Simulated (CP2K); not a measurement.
# GeSiH6O (SMILES [OH][GeH2][SiH3]): B3LYP/6-31G(d) (spherical functions)

Aim: the energy change on altering one bond length of GeSiH6O at B3LYP/6-31G* (spherical functions), from 2 runs. 

The results are computed with CP2K 2026.2.

4 further runs of the same task are left out: 2 that didn't finish, 2 set aside as unsound or not needed. Runs told in other sessions of the task aren't counted.

## Step 1: The molecule

The species is GeSiH6O (9 atoms), meant as a singlet with charge 0. As SMILES, `[OH][GeH2][SiH3]`. The coordinates come from a PBE0-D4/def2-TZVP relaxation. This is one conformer, not always the lowest.

Bond lengths: O1–Ge2 1.791 Å, Ge2–Si3 2.389 Å, O1–H4 0.960 Å, Ge2–H5 1.546 Å, Ge2–H6 1.536 Å, Si3–H7 1.488 Å, Si3–H8 1.488 Å, Si3–H9 1.486 Å. Some angles: O1–Ge2–Si3 109.9°, O1–Ge2–H5 109.2°, O1–Ge2–H6 103.6°, Si3–Ge2–H5 111.3°, Si3–Ge2–H6 113.0°, Ge2–O1–H4 112.4°, Ge2–Si3–H7 110.2°, Ge2–Si3–H8 109.3°, Ge2–Si3–H9 110.4°, H5–Ge2–H6 109.6°.

## Step 2: The energy at B3LYP/6-31G(d) (spherical functions)

job.inp reads:

```
&FORCE_EVAL
 METHOD QUICKSTEP
 &DFT
  BASIS_SET_FILE_NAME ./6_31gs.basis
  POTENTIAL_FILE_NAME POTENTIAL
  &QS
   METHOD GAPW
   EPS_DEFAULT 1.0E-10
  &END QS
  &MGRID
   CUTOFF 280
   REL_CUTOFF 50
   NGRIDS 4
  &END MGRID
  &POISSON
   PERIODIC NONE
   POISSON_SOLVER MULTIPOLE
  &END POISSON
  &SCF
   SCF_GUESS ATOMIC
   EPS_SCF 1.0E-07
   MAX_SCF 80
   ADDED_MOS 3
   &DIAGONALIZATION
    ALGORITHM STANDARD
   &END DIAGONALIZATION
   &MIXING
    METHOD DIRECT_P_MIXING
    ALPHA 0.4
   &END MIXING
  &END SCF
  &XC
   &XC_FUNCTIONAL
    &HYB_GGA_XC_B3LYP
    &END HYB_GGA_XC_B3LYP
   &END XC_FUNCTIONAL
   &HF
    FRACTION 0.2
    &SCREENING
     EPS_SCHWARZ 1.0E-10
    &END SCREENING
    &MEMORY
     MAX_MEMORY 1050
    &END MEMORY
   &END HF
  &END XC
  &PRINT
   &MOMENTS
    PERIODIC F
    REFERENCE COM
    MAX_MOMENT 1
   &END MOMENTS
   &MO ON
    ENERGIES T
    OCCUPATION_NUMBERS T
    NDIGITS 6
    &EACH
     QS_SCF 0
    &END EACH
    ADD_LAST NUMERIC
   &END MO
   &LOWDIN ON
   &END LOWDIN
   &HIRSHFELD OFF
   &END HIRSHFELD
   &MO_MOLDEN ON
    NDIGITS 8
   &END MO_MOLDEN
  &END PRINT
 &END DFT
 &SUBSYS
  &CELL
   ABC 11 11.5 11
   PERIODIC NONE
  &END CELL
  &COORD
   O     -1.665400     1.003200    -0.854800
   Ge     0.086300     0.899600    -0.495500
   Si     0.525800    -1.010700     0.870400
   H     -1.973400     0.267900    -1.389000
   H      0.873700     0.832100    -1.824400
   H      0.388100     2.226700     0.215900
   H      1.986000    -1.132800     1.128400
   H      0.060100    -2.236200     0.166300
   H     -0.192800    -0.896100     2.165800
  &END COORD
  &TOPOLOGY
   &CENTER_COORDINATES
   &END CENTER_COORDINATES
  &END TOPOLOGY
  &KIND O
   BASIS_SET 6-31Gs
   POTENTIAL ALL
   LEBEDEV_GRID 194
   RADIAL_GRID 100
  &END KIND
  &KIND Ge
   BASIS_SET 6-31Gs
   POTENTIAL ALL
   LEBEDEV_GRID 194
   RADIAL_GRID 100
  &END KIND
  &KIND Si
   BASIS_SET 6-31Gs
   POTENTIAL ALL
   LEBEDEV_GRID 194
   RADIAL_GRID 100
  &END KIND
  &KIND H
   BASIS_SET 6-31Gs
   POTENTIAL ALL
   LEBEDEV_GRID 194
   RADIAL_GRID 100
  &END KIND
 &END SUBSYS
&END FORCE_EVAL

&GLOBAL
 PROJECT_NAME job
 RUN_TYPE ENERGY
 PRINT_LEVEL MEDIUM
&END GLOBAL
```

Run with:

```console
$ OMP_NUM_THREADS=1 cp2k.psmp -i job.inp > job.out 2>&1
```

The program printed:

```text
CP2K| version string:                                       CP2K version 2026.2
[...]
 GLOBAL| Method name                                                        CP2K
[...]
 GLOBAL| Run type                                                         ENERGY
[...]
 DFT| Spin restricted Kohn-Sham (RKS) calculation                            RKS
 DFT| Multiplicity                                                             1
[...]
 DFT| Charge                                                                   0
[...]
 FUNCTIONAL| HYB_GGA_XC_B3LYP:
[...]
 QS| Method:                                                                GAPW
[...]
 QS| Density cutoff [a.u.]:                                                140.0
[...]
 QS| Relative density cutoff [a.u.]:                                        25.0
[...]
                             - Atoms:                                          9
[...]
                             - Spherical basis functions:                     76
[...]
 Number of electrons:                                                         60
[...]
     1 P_Mix/Diag. 0.40E+00    7.9     0.60766070     -2445.3030057515 -2.45E+03
[...]
    14 DIIS/Diag.  0.67E-07    1.7     0.00000002     -2445.0883847208 -1.82E-12
  *** SCF run converged in    14 steps ***
[...]
  Overlap energy of the core charge distribution:               0.00001048485078
  Self energy of the core charge distribution:               -741.96868007109254
  Core Hamiltonian energy:                                  -1868.96153275059737
  Hartree energy:                                             180.91465008852319
  Exchange-correlation energy:                                -20.60059273328839
  Hartree-Fock Exchange energy:                               -21.61819013566766
[...]
                     Mulliken Population Analysis
 #  Atom  Element  Kind  Atomic population                           Net charge
       1     O        1          8.686696                             -0.686696
       2     Ge       2         31.787182                              0.212818
       3     Si       3         13.809802                              0.190198
       4     H        4          0.589041                              0.410959
       5     H        4          0.989627                              0.010373
       6     H        4          0.966453                              0.033547
       7     H        4          1.060937                             -0.060937
       8     H        4          1.060075                             -0.060075
       9     H        4          1.050187                             -0.050187
 # Total charge                             60.000000                 -0.000000
[...]
  Dipole moment [Debye]
    X=  0.8018872E+00 Y= -0.1233078E+01 Z= -0.5018643E+00  Total=      1.5541465
 ENERGY| Total FORCE_EVAL ( QS ) energy [hartree]          -2445.088384720844715
[...]
```

Wall time 32 s (1 thread of Arm Neoverse V2, shared host); peak memory 0.81 GiB.

## Step 3: The distorted shape at the same level

run.inp reads:

```
&GLOBAL
   PROJECT_NAME run
   RUN_TYPE ENERGY
   PRINT_LEVEL MEDIUM
&END GLOBAL
&FORCE_EVAL
   METHOD QUICKSTEP
   &DFT
      BASIS_SET_FILE_NAME ./6_31gs.basis
      POTENTIAL_FILE_NAME POTENTIAL
      CHARGE 0
      MULTIPLICITY 1
      # Quickstep
      &QS
         METHOD GAPW
         EPS_DEFAULT 1.0E-10
      &END QS
      &MGRID
         CUTOFF 280
         REL_CUTOFF 50
         NGRIDS 4
      &END MGRID
      # isolated system
      &POISSON
         PERIODIC NONE
         POISSON_SOLVER MULTIPOLE
      &END POISSON
      &SCF
         SCF_GUESS ATOMIC
         EPS_SCF 1.0E-07
         MAX_SCF 40
         &OT ON
            MINIMIZER DIIS
            PRECONDITIONER FULL_ALL
         &END OT
         &OUTER_SCF
            EPS_SCF 1.0E-07
            MAX_SCF 10
         &END OUTER_SCF
      &END SCF
      # functional
      &XC
         &XC_FUNCTIONAL
            &HYB_GGA_XC_B3LYP
            &END HYB_GGA_XC_B3LYP
         &END XC_FUNCTIONAL
         &HF
            FRACTION 0.2
            &SCREENING
               EPS_SCHWARZ 1.0E-10
               SCREEN_ON_INITIAL_P F
            &END SCREENING
            &INTERACTION_POTENTIAL
               POTENTIAL_TYPE COULOMB
            &END INTERACTION_POTENTIAL
            &MEMORY
               MAX_MEMORY 1050
            &END MEMORY
         &END HF
      &END XC
      # extra output
      &PRINT
         &MOMENTS
            PERIODIC F
            REFERENCE COM
            MAX_MOMENT 1
         &END MOMENTS
         &MO_CUBES
            NLUMO 3
            NHOMO -1
            WRITE_CUBE F
         &END MO_CUBES
         &LOWDIN ON
         &END LOWDIN
         &HIRSHFELD OFF
         &END HIRSHFELD
      &END PRINT
   &END DFT
   &SUBSYS
      # box in angstrom
      &CELL
         ABC [angstrom] 11.3 11.5 11.2
         PERIODIC NONE
      &END CELL
      &COORD
         O     -1.295799     1.885562    -0.213759
         Ge     0.455901     1.781962     0.145541
         Si     0.895401    -0.128338     1.511441
         H     -1.973400     0.267900    -1.389000
         H      1.243301     1.714462    -1.183359
         H      0.757701     3.109062     0.856941
         H      2.355601    -0.250438     1.769441
         H      0.429701    -1.353838     0.807341
         H      0.176801    -0.013738     2.806841
      &END COORD
      &TOPOLOGY
         &CENTER_COORDINATES
         &END CENTER_COORDINATES
      &END TOPOLOGY
      &KIND O
         BASIS_SET 6-31Gs
         POTENTIAL ALL
         LEBEDEV_GRID 194
         RADIAL_GRID 100
      &END KIND
      &KIND Ge
         BASIS_SET 6-31Gs
         POTENTIAL ALL
         LEBEDEV_GRID 194
         RADIAL_GRID 100
      &END KIND
      &KIND Si
         BASIS_SET 6-31Gs
         POTENTIAL ALL
         LEBEDEV_GRID 194
         RADIAL_GRID 100
      &END KIND
      &KIND H
         BASIS_SET 6-31Gs
         POTENTIAL ALL
         LEBEDEV_GRID 194
         RADIAL_GRID 100
      &END KIND
   &END SUBSYS
&END FORCE_EVAL
```

Run with:

```console
$ OMP_NUM_THREADS=1 cp2k.psmp -i run.inp -o run.out
```

The program printed (excerpt; [...] marks lines left out):

```text
CP2K| version string:                                       CP2K version 2026.2
[...]
 GLOBAL| Method name                                                        CP2K
[...]
 GLOBAL| Run type                                                         ENERGY
[...]
 DFT| Spin restricted Kohn-Sham (RKS) calculation                            RKS
 DFT| Multiplicity                                                             1
[...]
 DFT| Charge                                                                   0
[...]
 FUNCTIONAL| HYB_GGA_XC_B3LYP:
[...]
 QS| Method:                                                                GAPW
[...]
 QS| Density cutoff [a.u.]:                                                140.0
[...]
 QS| Relative density cutoff [a.u.]:                                        25.0
[...]
                             - Atoms:                                          9
[...]
                             - Spherical basis functions:                     76
[...]
 Number of electrons:                                                         60
[...]
     1 OT DIIS     0.15E+00    7.9     0.55944294     -2362.5740337077 -2.36E+03
[...]
    14 OT DIIS     0.15E+00    1.7     0.00000009     -2444.9016244258 -5.50E-11
  *** SCF run converged in    14 steps ***
[...]
  Overlap energy of the core charge distribution:               0.00001043114072
  Self energy of the core charge distribution:               -741.96868007109254
  Core Hamiltonian energy:                                  -1869.45081838095984
  Hartree energy:                                             181.39015933419910
  Exchange-correlation energy:                                -20.43528376466588
  Hartree-Fock Exchange energy:                               -21.55877434260409
[...]
                     Mulliken Population Analysis
 #  Atom  Element  Kind  Atomic population                           Net charge
       1     O        1          8.423412                             -0.423412
       2     Ge       2         31.806466                              0.193534
       3     Si       3         13.796544                              0.203456
       4     H        4          0.860862                              0.139138
[...]
  Dipole moment [Debye]
    X=  0.1015978E+01 Y= -0.1095125E+01 Z= -0.3551841E+00  Total=      1.5354690
[...]
 HOMO - LUMO gap [eV] :    2.283166
 ENERGY| Total FORCE_EVAL ( QS ) energy [hartree]          -2444.901624425847785
[...]
```

Wall time 1.7 min (1 thread of Arm Neoverse V2, shared host); peak memory 0.81 GiB.

## Step 4: Summary of results

Level: B3LYP/6-31G* (spherical functions).

| quantity | value |
| --- | --- |
| first shape: total energy | -2445.08838 Eh |
| first shape: dipole moment | 1.55 D |
| first shape: HOMO energy | -7.32 eV |
| first shape: LUMO energy | -0.34 eV |
| first shape: HOMO–LUMO gap | 6.98 eV |
| distorted shape: total energy | -2444.90162 Eh |
| distorted shape: dipole moment | 1.54 D |
| distorted shape: HOMO energy | -7.23 eV |
| distorted shape: LUMO energy | -4.95 eV |
| distorted shape: HOMO–LUMO gap | 2.28 eV |
| energy change with the O1–H4 bond stretched from 0.960 to 2.111 Å | 5.082 eV |

**Reading.** One bond (distorted shape) is far stretched, which a spin-restricted single reference describes badly; a broken-symmetry solution may lie lower. With the O1–H4 bond stretched from 0.960 to 2.111 Å the energy rises by 5.08 eV (490 kJ/mol). The first shape isn't relaxed at this level, so the change isn't measured from a minimum. A restricted reference can't describe the breaking bond well at this length.
